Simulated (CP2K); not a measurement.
**GFN1-xTB run of SiH2BrO2F (SMILES O[Si](O)(F)Br)**

What is the energy difference between two shapes of SiH2BrO2F at GFN1-xTB? 

The results are computed with CP2K 2026.2.

6 further runs of the same task are left out: 2 that didn't finish, 4 set aside as unsound or not needed.

## (1) The structure to begin with

The species is SiH2BrO2F (7 atoms), meant as a singlet with charge 0. As SMILES, `O[Si](O)(F)Br`. The shape is that of a GFN2-xTB optimisation. This is one conformer, not always the lowest.

Bond lengths: O1–Si2 1.606 Å, Si2–O3 1.595 Å, Si2–F4 1.601 Å, Si2–Br5 2.169 Å, O1–H6 0.953 Å, O3–H7 0.952 Å. Angles: O1–Si2–O3 111.2°, O1–Si2–F4 108.3°, O1–Si2–Br5 113.2°, O3–Si2–F4 111.3°, O3–Si2–Br5 106.2°, F4–Si2–Br5 106.6°, Si2–O1–H6 122.9°, Si2–O3–H7 123.1°.

## (2) Energy and gradient at GFN1-xTB

Input file job.inp:

```
&GLOBAL
   PROJECT_NAME job
   RUN_TYPE ENERGY_FORCE
   PRINT_LEVEL MEDIUM
&END GLOBAL

&FORCE_EVAL
   METHOD QS
   &DFT
      # Quickstep
      &QS
         METHOD XTB
         EPS_DEFAULT 1.0E-10
         &XTB
            GFN_TYPE TBLITE
            &TBLITE
               METHOD GFN1
            &END TBLITE
            CHECK_ATOMIC_CHARGES F
         &END XTB
      &END QS
      &POISSON
         PERIODIC NONE
         POISSON_SOLVER ANALYTIC
      &END POISSON
      &SCF
         SCF_GUESS ATOMIC
         EPS_SCF 1.0E-07
         MAX_SCF 150
         ADDED_MOS 2
         &DIAGONALIZATION
            ALGORITHM STANDARD
         &END DIAGONALIZATION
         &MIXING
            METHOD DIRECT_P_MIXING
            ALPHA 0.4
         &END MIXING
         &SMEAR ON
            METHOD FERMI_DIRAC
            ELECTRONIC_TEMPERATURE [K] 300
         &END SMEAR
      &END SCF
      # extra output
      &PRINT
         &MOMENTS
            PERIODIC F
            REFERENCE COM
            MAX_MOMENT 1
         &END MOMENTS
         &MO ON
            ENERGIES T
            OCCUPATION_NUMBERS T
            NDIGITS 6
            &EACH
               QS_SCF 0
            &END EACH
            ADD_LAST NUMERIC
         &END MO
         &HIRSHFELD OFF
         &END HIRSHFELD
      &END PRINT
   &END DFT
   &SUBSYS
      # vacuum box
      &CELL
         ABC 11.5 11.3 10.4
         PERIODIC NONE
      &END CELL
      &COORD
         UNIT bohr
         O     -1.9668081     0.0389850     1.7525887
         Si     0.0949587     0.1614393    -0.4718457
         O      2.7819036    -0.8217474     0.4763433
         F     -0.9190683    -1.4881026    -2.7977017
         Br     0.7073434     3.9547621    -1.9013668
         H     -3.6940177     0.4859431     1.5102880
         H      2.9956694    -2.3312606     1.4316754
      &END COORD
      &TOPOLOGY
         &CENTER_COORDINATES
         &END CENTER_COORDINATES
      &END TOPOLOGY
   &END SUBSYS
   &PRINT
      &FORCES ON
      &END FORCES
   &END PRINT
&END FORCE_EVAL
```

On the command line:

```
OMP_NUM_THREADS=1 cp2k.psmp -i job.inp -o job.out
```

Standard output:

```text
CP2K| version string:                                       CP2K version 2026.2
[...]
 GLOBAL| Method name                                                        CP2K
[...]
 GLOBAL| Run type                                                   ENERGY_FORCE
[...]
                             - Atoms:                                          7
[...]
                             - Spherical basis functions:                     34
[...]
 Number of electrons:                                                         32
[...]
  *** SCF run converged in    21 steps ***
[...]
  Fermi energy:                                                -0.19291134999546
[...]
 TB_DIPOLE| Moment [Debye]         -0.87696231      -0.16370396       1.37931635
 TB_DIPOLE| Derivative [a.u.]       0.00000000       0.00000000       0.00000000
[...]
 ENERGY| Total FORCE_EVAL ( QS ) energy [hartree]            -21.620620400139437
 FORCES| Atomic forces [hartree/bohr]
 FORCES|   Atom     x               y               z               |f|
 FORCES|      1 -1.36908370E-02  1.72413396E-03  2.34860044E-03   1.39974133E-02
 FORCES|      2 -1.91842548E-03 -1.80335008E-02 -4.97785909E-03   1.88060253E-02
 FORCES|      3  3.47568970E-03 -1.33083177E-02  8.06822397E-03   1.59464095E-02
 FORCES|      4 -2.30569389E-04 -2.07134235E-03 -6.35951333E-04   2.17900332E-03
 FORCES|      5  4.57774192E-03  3.42444986E-02 -1.35359598E-02   3.71061129E-02
 FORCES|      6 -1.60247105E-03 -2.35223971E-03  7.92187642E-03   8.41766423E-03
 FORCES|      7  9.38887125E-03 -2.03232010E-04  8.11069404E-04   9.42602992E-03
 FORCES| Sum    -1.24900090E-16 -1.29074269E-16 -6.89552582E-17
 FORCES| Total atomic force                                       1.92392897E-16
[...]
```

It took 0.46 s on 1 thread of Arm Neoverse N1, shared host; peak memory 0.14 GiB.

## (3) The distorted shape

Input file molecule.inp:

```
&GLOBAL
   PROJECT_NAME molecule
   RUN_TYPE ENERGY_FORCE
   PRINT_LEVEL MEDIUM
&END

&FORCE_EVAL
   METHOD QUICKSTEP
   &DFT
      &QS
         METHOD XTB
         EPS_DEFAULT 1.0E-10
         &XTB
            GFN_TYPE TBLITE
            &TBLITE
               METHOD GFN1
            &END
            CHECK_ATOMIC_CHARGES F
         &END
      &END
      &POISSON
         PERIODIC NONE
         POISSON_SOLVER ANALYTIC
      &END
      &SCF
         SCF_GUESS ATOMIC
         EPS_SCF 1.0E-07
         MAX_SCF 150
         ADDED_MOS 2
         &DIAGONALIZATION
            ALGORITHM STANDARD
         &END
         &MIXING
            METHOD DIRECT_P_MIXING
            ALPHA 0.4
         &END
         &SMEAR ON
            METHOD FERMI_DIRAC
            ELECTRONIC_TEMPERATURE [K] 300
         &END
      &END
      &PRINT
         &MOMENTS
            PERIODIC F
            REFERENCE COM
            MAX_MOMENT 1
         &END
         &MO ON
            ENERGIES T
            OCCUPATION_NUMBERS T
            NDIGITS 6
            &EACH
               QS_SCF 0
            &END
            ADD_LAST NUMERIC
         &END
         &HIRSHFELD OFF
         &END
      &END
   &END
   &SUBSYS
      &CELL
         ABC 11.5 11.2 10.3
         PERIODIC NONE
      &END
      &COORD
         UNIT bohr
         O     -1.7397253     0.1679494     1.6776970
         Si     0.2280144     0.2440052    -0.5457983
         O      2.7794621    -0.8059758     0.5900708
         F     -0.9735850    -1.5771900    -2.7582461
         Br     0.6073750     3.8268617    -2.0725855
         H     -3.6388113     0.5718406     1.3011199
         H      3.0429428    -2.2755118     1.4110339
      &END
      &TOPOLOGY
         &CENTER_COORDINATES
         &END
      &END
   &END
   &PRINT
      &FORCES ON
      &END
   &END
&END
```

On the command line:

```
OMP_NUM_THREADS=1 cp2k.psmp -i molecule.inp -o molecule.out
```

Standard output:

```text
CP2K| version string:                                       CP2K version 2026.2
[...]
 GLOBAL| Method name                                                        CP2K
[...]
 GLOBAL| Run type                                                   ENERGY_FORCE
[...]
                             - Atoms:                                          7
[...]
                             - Spherical basis functions:                     34
[...]
 Number of electrons:                                                         32
[...]
  *** SCF run converged in    19 steps ***
[...]
  Fermi energy:                                                -0.19015612143544
[...]
 TB_DIPOLE| Moment [Debye]         -0.67528594       0.30482029       1.10274321
 TB_DIPOLE| Derivative [a.u.]       0.00000000       0.00000000       0.00000000
[...]
 ENERGY| Total FORCE_EVAL ( QS ) energy [hartree]            -21.593734315245989
 FORCES| Atomic forces [hartree/bohr]
 FORCES|   Atom     x               y               z               |f|
 FORCES|      1 -1.02076740E-01  1.40156572E-02  1.51224393E-02   1.04138311E-01
 FORCES|      2 -9.24530684E-03 -9.43600740E-02 -5.26798825E-04   9.48133787E-02
 FORCES|      3  1.04450751E-02  3.37849147E-02 -2.44144947E-02   4.29719398E-02
 FORCES|      4  9.42194373E-03  5.63152449E-03  7.29384440E-03   1.31790462E-02
 FORCES|      5  1.54163521E-02  1.03809329E-01 -4.69362104E-02   1.14965423E-01
 FORCES|      6  5.85829181E-02 -1.43477506E-02  2.06144296E-02   6.37398693E-02
 FORCES|      7  1.74557582E-02 -4.85336006E-02  2.88467906E-02   5.90961184E-02
 FORCES| Sum     8.67361738E-17 -6.93889390E-18  3.46944695E-17
 FORCES| Total atomic force                                       9.36750677E-17
[...]
```

Wall time 0.46 s (1 thread of Arm Neoverse N1, shared host); peak memory 0.14 GiB.

## (4) Results

At GFN1-xTB:

| quantity | value |
| --- | --- |
| first shape: total energy | -21.62062 Eh |
| first shape: dipole moment (from atomic charges alone) | 1.64 D |
| first shape: HOMO energy | -11.91 eV |
| first shape: LUMO energy | -4.37 eV |
| first shape: HOMO–LUMO gap | 7.54 eV |
| first shape: largest force on an atom | 1.908 eV/Å |
| distorted shape: total energy | -21.59373 Eh |
| distorted shape: dipole moment (from atomic charges alone) | 1.33 D |
| distorted shape: HOMO energy | -12.24 eV |
| distorted shape: LUMO energy | -4.30 eV |
| distorted shape: HOMO–LUMO gap | 7.94 eV |
| distorted shape: largest force on an atom | 5.912 eV/Å |
| energy change with the atoms displaced | 0.732 eV |

With the atoms displaced the energy rises by 0.73 eV (70.6 kJ/mol). The first shape isn't relaxed at this level, so the change isn't measured from a minimum. The largest force (first shape) is 1.91 eV/Å: the shape isn't a stationary point for this species at this level. The dipole (first shape) comes from point charges on the atoms alone, without atomic dipoles, so it is partial. The dipole (distorted shape) comes from point charges on the atoms alone, without atomic dipoles, so it is partial.
